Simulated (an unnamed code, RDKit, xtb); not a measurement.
**Isomers of C4H7BF3P, a sample narrowed down**

Which of a sample of isomers of C4H7BF3P is the most stable in the gas at 298.15 K, and what are its properties? The sample is small against all isomers, and the most stable one of this formula need not be in it.

The funnel: GFN2-xTB relaxations, single points with a density functional, relaxations at B3LYP/def2-SVP, harmonic vibrations (at GFN2-xTB), and a last energy at a higher level. All values are calculated.

### Step 1. Candidates

Isomers were taken from a list of plausible structures; this is a sample, not all of them. That gives 4 candidates.

| label | SMILES | spin |
| --- | --- | --- |
| c028 | C#CC[P@H+](C)[B-](F)(F)F | singlet |
| c127 | FC(F)(F)CC#C[BH2-][P@H3+] | singlet |
| c192 | CCC1=C[P@@H+]1[B-](F)(F)F | singlet |
| c200 | FC(F)=C(F)CCBP | singlet |

Candidates are built by distance geometry, with a force field where one applies, in up to four conformers (letters a to d).

### Step 2. Cheap relaxation of all starts

All 10 starts are relaxed the same way. One of them, c192b (taken from a list of plausible isomers, embedded by distance geometry and UFF), in full:

The input, start.xyz:

```xyz
16
c192b
C     -0.285749     2.752387    -0.041870
C     -1.283651     1.621838     0.190484
C     -0.723361     0.329704    -0.254225
C     -0.841080    -0.864408    -1.094858
B      0.358082    -1.785813     1.582906
F     -0.831992    -2.588831     1.553978
F      1.540649    -2.650645     1.751048
F      0.331471    -0.818775     2.645371
P      0.536407    -0.893565    -0.100969
H      0.011121     2.798298    -1.092566
H     -0.714283     3.702937     0.350484
H      0.663032     2.532332     0.558305
H     -2.218857     1.826739    -0.379689
H     -1.557098     1.524361     1.259301
H     -1.429691    -1.414853    -1.833002
H      1.746003    -0.350413    -0.636252
```

Started as:

```sh
xtb start.xyz --gfn 2 --opt
```

Standard output (excerpt; [...] marks lines left out):

```text
* xtb version 6.7.1
[...]
          :  # basis functions                  49          :
[...]
          :  # electrons                        52          :
[...]
          :  Hamiltonian                  GFN2-xTB          :
[...]
          :  net charge                          0          :
          :  unpaired electrons                  0          :
[...]
   *** convergence criteria satisfied after 12 iterations ***
[...]
   *** GEOMETRY OPTIMIZATION CONVERGED AFTER 37 ITERATIONS ***
[...]
   *** convergence criteria satisfied after 3 iterations ***
[...]
         ::                     SUMMARY                     ::
         :::::::::::::::::::::::::::::::::::::::::::::::::::::
         :: total energy             -30.147820266783 Eh    ::
         :: gradient norm              0.000484660164 Eh/a0 ::
         :: HOMO-LUMO gap              4.292258850600 eV    ::
         ::.................................................::
         :: SCC energy               -30.414433478876 Eh    ::
         :: -> isotropic ES            0.086507412437 Eh    ::
         :: -> anisotropic ES         -0.004499955609 Eh    ::
         :: -> anisotropic XC          0.001466506815 Eh    ::
         :: -> dispersion             -0.011695738401 Eh    ::
         :: repulsion energy           0.266613212094 Eh    ::
         :: add. restraining           0.000000000000 Eh    ::
         :: total charge              -0.000000000000 e     ::
         :::::::::::::::::::::::::::::::::::::::::::::::::::::
[...]
        26        2.0000           -0.4120832             -11.2134 (HOMO)
        27                         -0.2543456              -6.9211 (LUMO)
[...]
     #   Z          covCN         q      C6AA      α(0)
     1   6          3.755    -0.108    22.613     6.780
     2   6          3.804    -0.048    21.433     6.591
     3   6          2.891     0.024    27.478     8.594
     4   6          2.834    -0.050    29.234     8.860
     5   5          2.917     0.646    13.080     6.035
     6   9          0.736    -0.305    12.382     4.156
     7   9          0.724    -0.295    12.271     4.137
     8   9          0.727    -0.304    12.375     4.154
     9  15          3.601     0.012   159.705    22.701
    10   1          0.925     0.043     2.408     2.427
    11   1          0.925     0.050     2.321     2.382
    12   1          0.925     0.063     2.162     2.299
    13   1          0.924     0.061     2.188     2.313
    14   1          0.924     0.080     1.975     2.198
[...]
     #   Z sym  total        # sym  WBO       # sym  WBO       # sym  WBO
 ---------------------------------------------------------------------------
     1   6      3.992 --     2      1.004    10      0.988    11      0.985
                            12      0.980
     2   6      3.993 --     3      1.036     1      1.004    13      0.956
                            14      0.939
     3   6      3.952 --     4      1.884     2      1.036     9      0.983
     4   6      3.955 --     3      1.884     9      0.978    15      0.944
     5   5      3.301 --     7      0.989     8      0.967     6      0.959
                             9      0.307
     6   9      1.090 --     5      0.959
     7   9      1.099 --     5      0.989
     8   9      1.086 --     5      0.967
     9  15      3.398 --     3      0.983     4      0.978    16      0.911
                             5      0.307
[...]
molecular dipole:
                 x           y           z       tot (Debye)
 q only:       -0.553       1.085      -1.516
   full:       -0.664       1.144      -1.620       5.316
molecular quadrupole (traceless):
[...]
          | TOTAL ENERGY              -30.147820266783 Eh   |
          | GRADIENT NORM               0.000484660164 Eh/α |
          | HOMO-LUMO GAP               4.292258850600 eV   |
           -------------------------------------------------
[...]
```

### Step 3. What the search left

10 of the 10 relaxations converged; 1 ended on a minimum already found. 9 distinct structures remain:

| label | start | SMILES after | spin | energy (kcal/mol) |
| --- | --- | --- | --- | --- |
| c028a | drawn | C#CC[P@H+](C)[B-](F)(F)F | singlet | 0.0 |
| c028b | drawn | C#CC[P@H+](C)[B-](F)(F)F | singlet | 1.8 |
| c192b | drawn | CCC1=C[P@@H+]1[B-](F)(F)F | singlet | 8.3 |
| c192a | drawn | CCC1=C[P@@H+]1[B-](F)(F)F | singlet | 8.4 |
| c192c | drawn | CCC1=C[P@@H+]1[B-](F)(F)F | singlet | 8.6 |
| c200c | drawn | FC(F)=C(F)CCBP | singlet | 81.1 |
| c127a | drawn | FC(F)(F)CC#C[BH2-][P@H3+] | singlet | 81.2 |
| c200b | drawn | FC(F)=C(F)CCBP | singlet | 81.5 |
| c200a | drawn | FC(F)=C(F)CCBP | singlet | 81.6 |

### Step 4. Single points on the low minima

A choice of the minima (the low ones first, few conformers of a pattern, up to a cap) and the lowest that fell apart get a single point at r2SCAN-D4/def2-SVP on the tight-binding geometry, and one at HF/STO-3G for comparison. The lowest singlets are also tried as triplets at the same geometry (label ending in t). The first, c028a:

The input, input.yaml:

```yaml
crystal:
  periodic: [false, false, false]
  atoms:
    - {symbol: C, position_ang: [-4.159336, -1.645733, 0.299887]}
    - {symbol: C, position_ang: [-3.344991, -1.115436, -0.399575]}
    - {symbol: C, position_ang: [-2.341190, -0.509521, -1.240036]}
    - {symbol: C, position_ang: [-0.354357, -2.089433, 0.137666]}
    - {symbol: B, position_ang: [0.583231, -0.519778, -2.525269]}
    - {symbol: F, position_ang: [0.708562, 0.445489, -1.572205]}
    - {symbol: F, position_ang: [1.664567, -1.308115, -2.654606]}
    - {symbol: F, position_ang: [0.050175, -0.078100, -3.679706]}
    - {symbol: P, position_ang: [-0.921719, -1.646914, -1.537852]}
    - {symbol: H, position_ang: [-4.894802, -2.086004, 0.904894]}
    - {symbol: H, position_ang: [-1.936751, 0.396001, -0.773548]}
    - {symbol: H, position_ang: [-2.768445, -0.234759, -2.209918]}
    - {symbol: H, position_ang: [-1.586120, -2.809120, -1.928858]}
    - {symbol: H, position_ang: [0.168095, -1.229508, 0.557208]}
    - {symbol: H, position_ang: [0.344537, -2.921689, 0.072420]}
    - {symbol: H, position_ang: [-1.200316, -2.357031, 0.769160]}
basis:
  gaussian:
    orbitals: def2-SVP
hamiltonian:
  xc: {name: r2SCAN}
  dispersion: d4
scf:
  lower_state_search: "off"
```

Started as:

```sh
dft run input.yaml --threads 4 --pin off --max-ram 7830MiB --events-out events.jsonl --progress --plain --runs-dir runs
```

Standard output (excerpt; [...] marks lines left out):

```text
Warning: RAYON_NUM_THREADS=4 ignored (pool sized by the plan → 4); use --threads N
Functional definition: r2SCAN
  name "r2SCAN"
[...]
1843 factors; their error is unknown
[...]
mean field -22360.96093380 eV, -821.7501575136 hartree, gradient 4.4e-6 eV, S^2 0.000000; 0 other end points of the search recorded, 0 dependent functions left out
reference -22360.96094554 eV, -821.7501579450 hartree; 39, 39 occupied and 126, 126 virtual orbitals, 1843 factors
Total energy: -22361.07353078 eV, -821.7542953761 hartree
Checks for a lower state left out: stability, starts, cluster_reference, orbital_swaps, neighbouring_geometries, increment
```

Run time: 2.5 s. Hardware: 4 threads of Arm Neoverse V2, shared host; peak memory 0.24 GiB.

Relative energies in kcal/mol, each column from its lowest structure that stays in one piece:

| label | SMILES | spin | GFN2-xTB | HF/STO-3G | r2SCAN-D4/def2-SVP |
| --- | --- | --- | --- | --- | --- |
| c028a | C#CC[P@H+](C)[B-](F)(F)F | singlet | 0.0 | 0.0 | 0.0 |
| c192a | CCC1=C[P@@H+]1[B-](F)(F)F | singlet | 8.4 | 11.5 | 1.3 |
| c028b | C#CC[P@H+](C)[B-](F)(F)F | singlet | 1.8 | 1.0 | 2.1 |
| c192b | CCC1=C[P@@H+]1[B-](F)(F)F | singlet | 8.3 | 13.5 | 2.6 |
| c192at | CCC1=C[P@@H+]1[B-](F)(F)F | triplet | – | – | 96.3 |
| c028at | C#CC[P@H+](C)[B-](F)(F)F | triplet | – | – | 123.9 |

### Step 5. Relaxing the best candidates

3 candidates are relaxed at B3LYP/def2-SVP (chosen among the lowest in one piece, one conformer a pattern, with other spins of them). The first, c028a:

Edit input.yaml of step 4 so:

```diff
@@ -1 +1,4 @@
+basis:
+  gaussian:
+    orbitals: def2-SVP
 crystal:
@@ -19,9 +22,7 @@
     - {symbol: H, position_ang: [-1.200316, -2.357031, 0.769160]}
-basis:
-  gaussian:
-    orbitals: def2-SVP
 hamiltonian:
-  xc: {name: r2SCAN}
-  dispersion: d4
+  xc: {name: B3LYP}
 scf:
-  lower_state_search: "off"
+  lower_state_search: off
+relax:
+  f_tol: 0.006
```

Started as:

```sh
dft run input.yaml --threads 4 --pin off --max-ram 7830MiB --events-out events.jsonl --progress --plain --runs-dir runs
```

Standard output (excerpt; [...] marks lines left out):

```text
Warning: RAYON_NUM_THREADS=4 ignored (pool sized by the plan → 4); use --threads N
[...]
Functional definition: B3LYP
  name "B3LYP"
[...]
1801 factors; integrals over basis functions are off by at most 3.0e-4 eV
[...]
mean field -22368.76504253 eV, -822.0369532194 hartree, gradient 7.9e-6 eV, S^2 0.000000; 0 other end points of the search recorded, 0 dependent functions left out
[...]
reference -22368.76533204 eV, -822.0369638587 hartree; 39, 39 occupied and 126, 126 virtual orbitals, 1801 factors
relax step   1: F+E_penalty+E_count = -22368.76504253 eV  Δ(F+E_penalty+E_count) = +0.000e0 eV  max|allowed force component| = 7.223e-1 eV/Å  Δτ_max = 0.0000 Å  (16 SCF iters, accepted)
[...]
relax step   3: F+E_penalty+E_count = -22368.88391560 eV  Δ(F+E_penalty+E_count) = -1.280e-2 eV  max|allowed force component| = 1.420e-1 eV/Å  Δτ_max = 0.0856 Å  (21 SCF iters, accepted)
[...]
Atom 7 at    -0.119706    -0.107034    -3.686318 Å, force     0.001421    -0.001077     0.001778 eV/Å
Atom 8 at    -0.861463    -1.605135    -1.443721 Å, force     0.001191    -0.005425    -0.001339 eV/Å
Atom 9 at    -5.071921    -2.042429     0.858211 Å, force     0.000074    -0.000130     0.000259 eV/Å
Atom 10 at    -1.960398     0.415173    -0.745739 Å, force    -0.001260     0.000983    -0.000284 eV/Å
Atom 11 at    -2.689736    -0.245821    -2.210548 Å, force     0.000597    -0.001038    -0.000065 eV/Å
Atom 12 at    -1.435759    -2.776440    -1.997800 Å, force     0.000863    -0.000215     0.000008 eV/Å
Atom 13 at     0.121942    -1.260790     0.728734 Å, force    -0.000457    -0.001289     0.000022 eV/Å
Atom 14 at     0.470526    -2.895598     0.107305 Å, force    -0.000122     0.000659    -0.000890 eV/Å
Atom 15 at    -1.145986    -2.537640     0.815724 Å, force     0.001130     0.000544    -0.000699 eV/Å
Dipole moment:    -0.728100    -0.532918     0.722375 e Å
Checks for a lower state left out: stability, starts, cluster_reference, orbital_swaps, neighbouring_geometries, increment
```

It took 32 s on 4 threads of Arm Neoverse V2, shared host; peak memory 0.47 GiB.

Energy change by step (eV): 0.0000, -0.1061, -0.1189, -0.1223, -0.1242, -0.1248, -0.1250, -0.1251, -0.1252, -0.1252, -0.1252.

After the run. Bond lengths: C1–C2 1.212 Å, C2–C3 1.454 Å, B5–F6 1.371 Å, B5–F7 1.358 Å, B5–F8 1.364 Å, C3–P9 1.858 Å, C4–P9 1.830 Å, B5–P9 2.158 Å, C1–H10 1.074 Å, C3–H11 1.104 Å, C3–H12 1.104 Å, P9–H13 1.417 Å, C4–H14 1.100 Å, C4–H15 1.100 Å, C4–H16 1.099 Å. Some angles: C1–C2–C3 178.4°, C2–C3–P9 115.2°, F6–B5–F7 115.2°, F6–B5–F8 114.6°, F6–B5–P9 99.6°, F7–B5–F8 115.7°, F7–B5–P9 106.2°, F8–B5–P9 102.8°, C3–P9–C4 106.7°, C3–P9–B5 107.7°.

(Continued in part 2 of 2.)
